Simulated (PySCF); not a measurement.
# Cl₅CrH₂O (-3): ligand-field states, spin distribution, part 2 of 2

PySCF 2.14.0. Atoms count from 0.

### 6 Ligand-field states: state-averaged CASSCF (basis x2c-TZVPall on the metal and heavy donors, x2c-SVPall on the rest) in dichloromethane

Job settings and geometry (Å):

```
{"job": {"kind": "lf", "basis": {"metal": "x2c-TZVPall", "ligand": "x2c-SVPall", "heavy": 1}, "nevpt": true, "tol": 5, "solvent": "dichloromethane"}, "charge": -3, "metal": "Cr", "open_shell": "d4"}
Cr     0.000000     0.000000     0.000000
O     -0.148586    -0.142770     2.311400
H      0.028794    -1.074640     2.556154
H     -1.066776     0.021000     2.558649
Cl    -0.014716    -0.019935    -2.475662
Cl     2.426248     0.001843     0.016849
Cl    -2.409719     0.006962     0.157038
Cl     0.004080     2.424163     0.022363
Cl     0.009200    -2.412111     0.151531
```

Level: state-averaged CASSCF of the metal d shell, SC-NEVPT2 on the averaged canonical orbitals, state-interaction spin-orbit coupling.

The log of the run:

```text
basis functions 257, electrons 122, active (4e, 5o)
stage 1: DIIS on the effective Fock matrix, level shift 0.30
cycle   1  E = -3429.3817878395  dE = -3.429e+03  max|g| = 8.226e-01
cycle   2  E = -3428.5998623161  dE =  7.819e-01  max|g| = 1.370e+00
cycle   3  E = -3429.2694563467  dE = -6.696e-01  max|g| = 1.295e+00
cycle   4  E = -3430.6165130523  dE = -1.347e+00  max|g| = 1.584e-01
cycle   5  E = -3430.7258795514  dE = -1.094e-01  max|g| = 9.109e-02
cycle   6  E = -3430.7524673232  dE = -2.659e-02  max|g| = 3.437e-02
cycle   7  E = -3430.7556481490  dE = -3.181e-03  max|g| = 3.555e-02
cycle   8  E = -3430.7567747529  dE = -1.127e-03  max|g| = 3.047e-02
cycle   9  E = -3430.7584885815  dE = -1.714e-03  max|g| = 1.663e-02
cycle  10  E = -3430.7588983723  dE = -4.098e-04  max|g| = 5.546e-03
cycle  11  E = -3430.7589272587  dE = -2.889e-05  max|g| = 4.329e-03
...
cycle  32  E = -3430.7589674209  dE = -1.279e-09  max|g| = 3.995e-05
cycle  33  E = -3430.7589674218  dE = -9.400e-10  max|g| = 3.225e-05
cycle  34  E = -3430.7589674224  dE = -6.398e-10  max|g| = 2.514e-05
cycle  35  E = -3430.7589674227  dE = -2.733e-10  max|g| = 2.450e-05
cycle  36  E = -3430.7589674229  dE = -1.846e-10  max|g| = 2.175e-05
cycle  37  E = -3430.7589674230  dE = -1.514e-10  max|g| = 1.929e-05
cycle  38  E = -3430.7589674231  dE = -9.595e-11  max|g| = 1.855e-05
cycle  39  E = -3430.7589674232  dE = -7.549e-11  max|g| = 1.619e-05
cycle  40  E = -3430.7589674233  dE = -6.003e-11  max|g| = 1.436e-05
stage 2: quasi-Newton rotations from the point of smallest gradient
cycle  42  E = -3430.7589674236  dE = -3.647e-10  max|g| = 2.842e-06
converged average energy = -3430.7589674236

 mult deg   label        CASSCF/cm-1   NEVPT2/cm-1
   5   1   5Eg                 0.0           0.0
   5   1   5Eg              2076.4        2180.8
   5   1   5T2g             7934.2        9485.0
   5   1   5T2g             8297.4        9767.0
   5   1   5T2g             8448.9        9968.5
   3   1   3T1g            14577.3       11686.5
   3   1   3T1g            14750.2       11918.1
   3   1   3T1g            14904.0       12126.0
   3   1   3Eg             19345.9       18278.3
   3   1   3T1g            20458.8       18537.9
   3   1   3T1g            20606.0       18787.6
   3   1   3T1g            20735.1       18974.2
   3   1   3Eg             20253.1       19284.1
   3   1   3T2g            21644.6       20089.0
   3   1   3T2g            21758.5       20251.2
   1   1   1T2g            23932.9       20277.6
   3   1   3T2g            21964.9       20423.6
   1   1   1T2g            24145.8       20572.9
   1   1   1T2g            24370.8       20647.0
   3   1   3A2g            23112.9       20967.2
   3   1   3A1g            24046.2       21586.0
   1   1   1Eg             24800.6       21928.5
   1   1   1Eg             25043.0       22248.2
   3   1   3Eg             26620.5       24365.7
   1   1   1A1g            28668.1       24853.9
   3   1   3Eg             27253.7       24884.6
   3   1   3T1g            26894.8       26444.8
   3   1   3T1g            26839.5       26635.4
   1   1   1T2g            29101.5       26719.0
   3   1   3T1g            26979.5       26801.6
   1   1   1T2g            29259.8       26906.2
   3   1   3T1g            28596.3       26999.4
   3   1   3T1g            28602.4       27089.9
   3   1   3T2g            27669.5       27098.7
   3   1   3T2g            28047.6       27595.6
   3   1   3T2g            28179.1       27770.2
   1   1   1A2g            29348.5       27848.9
   1   1   1T2g            30160.0       28100.8
   1   1   1T1g            30767.4       28397.6
   1   1   1T1g            31055.7       28872.4
   3   1   3T1g            30114.1       28975.0
   1   1   1T1g            31190.2       29030.3
   1   1   1Eg             34504.7       31274.6
   3   1   3Eg             34444.6       31306.4
   1   1   1Eg             35149.3       31700.7
   3   1   3Eg             34699.1       31762.5
   3   1   3T2g            33144.6       32053.0
   3   1   3T2g            32960.0       32053.5
   3   1   3T2g            32994.2       32126.2
   3   1   3T2g            36066.9       32219.3
   3   1   3T2g            36305.5       32436.6
   3   1   3T2g            36220.4       32446.0
   3   1   3T1g            33586.4       33531.2
   3   1   3T1g            34485.0       34301.7
   3   1   3T1g            34590.1       34420.0
   1   1   1Eg             37573.2       34781.2
   1   1   1T2g            35912.0       35431.5
   1   1   1T2g            36083.3       35550.0
   1   1   1T2g            36148.7       35751.3
   1   1   1A1g            38852.2       35995.1

spin-orbit levels / cm-1
      0.00  x1  5Eg 1.00
      0.02  x1  5Eg 1.00
      6.54  x2  5Eg 1.00
      8.72  x1  5Eg 1.00
   2178.31  x1  5Eg 1.00
   2180.77  x1  5Eg 1.00
   2180.86  x1  5Eg 1.00
   2188.30  x1  5Eg 1.00
   2188.31  x1  5Eg 1.00
   9449.32  x1  5T2g 0.90 5T2g 0.09
   9450.76  x1  5T2g 0.89 5T2g 0.10
   9463.13  x1  5T2g 0.94 5T2g 0.04
   9474.91  x1  5T2g 0.94 5T2g 0.04
   9477.50  x1  5T2g 0.96
   9724.23  x1  5T2g 0.81 5T2g 0.18
   9725.42  x1  5T2g 0.80 5T2g 0.19
   9776.99  x1  5T2g 0.90 5T2g 0.05 5T2g 0.05
   9792.60  x1  5T2g 0.81 5T2g 0.10 5T2g 0.09
   9806.58  x1  5T2g 0.90 5T2g 0.08
   9991.79  x1  5T2g 0.97
   9996.64  x1  5T2g 0.94 5T2g 0.06
  10020.44  x1  5T2g 0.86 5T2g 0.09 5T2g 0.05
  10040.14  x1  5T2g 0.80 5T2g 0.18
  10042.25  x1  5T2g 0.80 5T2g 0.17
  11654.62  x1  3T1g 0.88 3T1g 0.08
  11679.19  x1  3T1g 0.93 3T1g 0.07
  11687.03  x1  3T1g 0.98
  11912.56  x1  3T1g 0.94 3T1g 0.06
  11931.30  x1  3T1g 0.86 3T1g 0.10 3T1g 0.03
  11947.39  x1  3T1g 0.93 3T1g 0.07
```

Run time: 47 s. Hardware: 1 thread of AMD EPYC 7R13, shared host; peak memory 0.81 GiB.

From this job:

```csv
quantity,value
spin-orbit constant ζ,224 cm⁻¹
```

Powder susceptibility:

```csv
T (K),χT (cm³ K/mol),μ(eff)
2,2.335,4.32
20,2.923,4.83
100,2.952,4.86
300,2.970,4.87
```

### 7 Ligand field across the series

From the NEVPT2 states (cm⁻¹; the spread is that of the fitted one-electron ligand-field levels):

```csv
step,setting,ground state,next state,orbital spread,Racah B,ζ,"μ(eff), 300 K"
2,as given,5D,5D at 2530,8697,830,225,4.88
5,solvent acetonitrile,5D,5D at 2481,8711,830,225,4.88
6,"basis x2c-TZVPall on the metal and heavy donors, x2c-SVPall on the rest",5D,5D at 2181,8339,817,224,4.87
```

### 8 What came out

The summary covers parts 1 to 2.

| quantity | value |
| --- | --- |
| spin-orbit constant ζ (step 2, state-averaged CASSCF in dichloromethane) | 225 cm⁻¹ |
| ground multiplicity, μ(eff) at 300 K (step 2, 6 donors at 2.32 to 2.48 Å) | 5, 4.88 μB |
| ground multiplicity, μ(eff) at 300 K (step 5, 6 donors at 2.32 to 2.48 Å) | 5, 4.88 μB |
| ground multiplicity, μ(eff) at 300 K (step 6, 6 donors at 2.32 to 2.48 Å) | 5, 4.87 μB |

**Reading.** In step 2, χT goes from 2.34 at 2 K to 2.97 cm³ K/mol at 300 K, as higher levels fill or mix in. The geometry comes from tight binding, which is rough for metal atoms, and these values hang on it.
